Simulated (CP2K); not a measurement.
# GFN1-xTB run of H2 (hydrogen)

Aim: the vertical electron affinity of H2 (hydrogen) at GFN1-xTB, from 2 runs. 

The calculation is run with CP2K 2026.2.

7 further runs of the same task are left out: 4 that didn't finish, 3 set aside as unsound or not needed.

**1. The system as given**

H2 has 2 atoms, charge 0, and is taken as a singlet. As SMILES, `[H][H]`. The coordinates come from a PBE0-D4/def2-TZVP relaxation.

Bond lengths: H1–H2 0.746 Å.

**2. A single-point energy at GFN1-xTB**

calc.inp

```
&GLOBAL
    PROJECT calc
    RUN_TYPE ENERGY
    PRINT_LEVEL MEDIUM
&END GLOBAL
&FORCE_EVAL
    METHOD Quickstep
    &DFT
        &QS
            METHOD XTB
            EPS_DEFAULT 1.0E-10
            &XTB
                GFN_TYPE TBLITE
                &TBLITE
                    METHOD GFN1
                &END TBLITE
                CHECK_ATOMIC_CHARGES F
            &END XTB
        &END QS
        &POISSON
            PERIODIC NONE
            POISSON_SOLVER ANALYTIC
        &END POISSON
        &SCF
            SCF_GUESS ATOMIC
            EPS_SCF 1.0E-06
            MAX_SCF 150
            ADDED_MOS 8
            &DIAGONALIZATION
                ALGORITHM STANDARD
            &END DIAGONALIZATION
            &MIXING
                METHOD DIRECT_P_MIXING
                ALPHA 0.4
            &END MIXING
            &SMEAR ON
                METHOD FERMI_DIRAC
                ELECTRONIC_TEMPERATURE [K] 300
            &END SMEAR
        &END SCF
        &PRINT
            &MOMENTS
                PERIODIC F
                REFERENCE COM
                MAX_MOMENT 1
            &END MOMENTS
            &MO ON
                ENERGIES T
                OCCUPATION_NUMBERS T
                NDIGITS 6
                &EACH
                    QS_SCF 0
                &END EACH
                ADD_LAST NUMERIC
            &END MO
            &HIRSHFELD OFF
            &END HIRSHFELD
        &END PRINT
    &END DFT
    &SUBSYS
        &CELL
            ABC 16.6 16.2 16.3
            PERIODIC NONE
        &END CELL
        &COORD
            H      0.319300    -0.099200     0.165500
            H     -0.319300     0.099200    -0.165500
        &END COORD
        &TOPOLOGY
            &CENTER_COORDINATES
            &END CENTER_COORDINATES
        &END TOPOLOGY
    &END SUBSYS
&END FORCE_EVAL
```

On the command line:

```bash
OMP_NUM_THREADS=1 cp2k.psmp calc.inp > calc.out
```

The log of the run:

```text
CP2K| version string:                                       CP2K version 2026.2
[...]
 GLOBAL| Method name                                                        CP2K
[...]
 GLOBAL| Run type                                                         ENERGY
[...]
                             - Atoms:                                          2
[...]
                             - Spherical basis functions:                      4
[...]
 Number of electrons:                                                          2
[...]
  *** SCF run converged in     1 steps ***
[...]
  Fermi energy:                                                -0.12778695372845
[...]
 TB_DIPOLE| Moment [Debye]         -0.00000000       0.00000000      -0.00000000
 TB_DIPOLE| Derivative [a.u.]       0.00000000       0.00000000       0.00000000
[...]
 ENERGY| Total FORCE_EVAL ( QS ) energy [hartree]             -1.036370846904638
[...]
```

Wall time 0.93 s (1 thread of Intel Xeon Platinum 8488C (Sapphire Rapids), shared host); peak memory 0.19 GiB.

**3. The doublet anion at the same level**

mol.inp

```
&FORCE_EVAL
   METHOD Quickstep
   &DFT
      CHARGE -1
      MULTIPLICITY 2
      LSD T
      &QS
         METHOD XTB
         EPS_DEFAULT 1.0E-10
         &XTB
            GFN_TYPE TBLITE
            &TBLITE
               METHOD GFN1
            &END TBLITE
            CHECK_ATOMIC_CHARGES F
         &END XTB
      &END QS
      &POISSON
         PERIODIC NONE
         POISSON_SOLVER ANALYTIC
      &END POISSON
      &SCF
         SCF_GUESS ATOMIC
         EPS_SCF 1.0E-06
         MAX_SCF 150
         ADDED_MOS 8
         &DIAGONALIZATION
            ALGORITHM STANDARD
         &END DIAGONALIZATION
         &MIXING
            METHOD DIRECT_P_MIXING
            ALPHA 0.4
         &END MIXING
         &SMEAR ON
            METHOD FERMI_DIRAC
            ELECTRONIC_TEMPERATURE [K] 300
            FIXED_MAGNETIC_MOMENT 1.0
         &END SMEAR
      &END SCF
      &PRINT
         &MOMENTS
            PERIODIC F
            REFERENCE COM
            MAX_MOMENT 1
         &END MOMENTS
         &MO ON
            ENERGIES T
            OCCUPATION_NUMBERS T
            NDIGITS 6
            &EACH
               QS_SCF 0
            &END EACH
            ADD_LAST NUMERIC
         &END MO
         &HIRSHFELD OFF
         &END HIRSHFELD
      &END PRINT
   &END DFT
   &SUBSYS
      &CELL
         ABC 16.6 16.2 16.3
         PERIODIC NONE
      &END CELL
      &COORD
         H      0.319300    -0.099200     0.165500
         H     -0.319300     0.099200    -0.165500
      &END COORD
      &TOPOLOGY
         &CENTER_COORDINATES
         &END CENTER_COORDINATES
      &END TOPOLOGY
   &END SUBSYS
&END FORCE_EVAL

&GLOBAL
   PROJECT mol
   RUN_TYPE ENERGY
   PRINT_LEVEL MEDIUM
&END GLOBAL
```

On the command line:

```bash
OMP_NUM_THREADS=1 cp2k.psmp mol.inp > mol.out
```

The log of the run:

```text
CP2K| version string:                                       CP2K version 2026.2
[...]
 GLOBAL| Method name                                                        CP2K
[...]
 GLOBAL| Run type                                                         ENERGY
[...]
 *** WARNING in qs_environment.F:2191 :: More ADDED_MOs requested for beta ***
 *** spin than available.                                                  ***
[...]
                             - Atoms:                                          2
[...]
                             - Spherical basis functions:                      4
[...]
 Number of electrons:                                                          2
[...]
  *** SCF run converged in     1 steps ***
[...]
  Fermi energy:                                                 0.32519822933568
[...]
 TB_DIPOLE| Moment [Debye]         -0.00000000       0.00000000      -0.00000000
 TB_DIPOLE| Derivative [a.u.]       0.00000000       0.00000000       0.00000000
[...]
 ENERGY| Total FORCE_EVAL ( QS ) energy [hartree]             -0.931678877405451
[...]
```

Run time: 0.91 s. Hardware: 1 thread of Intel Xeon Platinum 8488C (Sapphire Rapids), shared host; peak memory 0.19 GiB.

**4. Outcome**

Level: GFN1-xTB.

| quantity | value |
| --- | --- |
| singlet H2: total energy | -1.03637 Eh |
| singlet H2: dipole moment (from atomic charges alone) | 0.00 D |
| singlet H2: HOMO energy | -14.40 eV |
| singlet H2: LUMO energy | -2.53 eV |
| singlet H2: HOMO–LUMO gap | 11.87 eV |
| doublet anion: total energy | -0.93168 Eh |
| doublet anion: HOMO energy (highest over α and β) | 8.23 eV |
| doublet anion: LUMO energy (lowest over α and β) | 8.72 eV |
| vertical electron affinity (to the doublet anion) | -2.849 eV |

What this shows: The HOMO (doublet anion) lies at positive energy, 8.23 eV: the electron is unbound at this level or held by a compact basis; values depend on the basis.
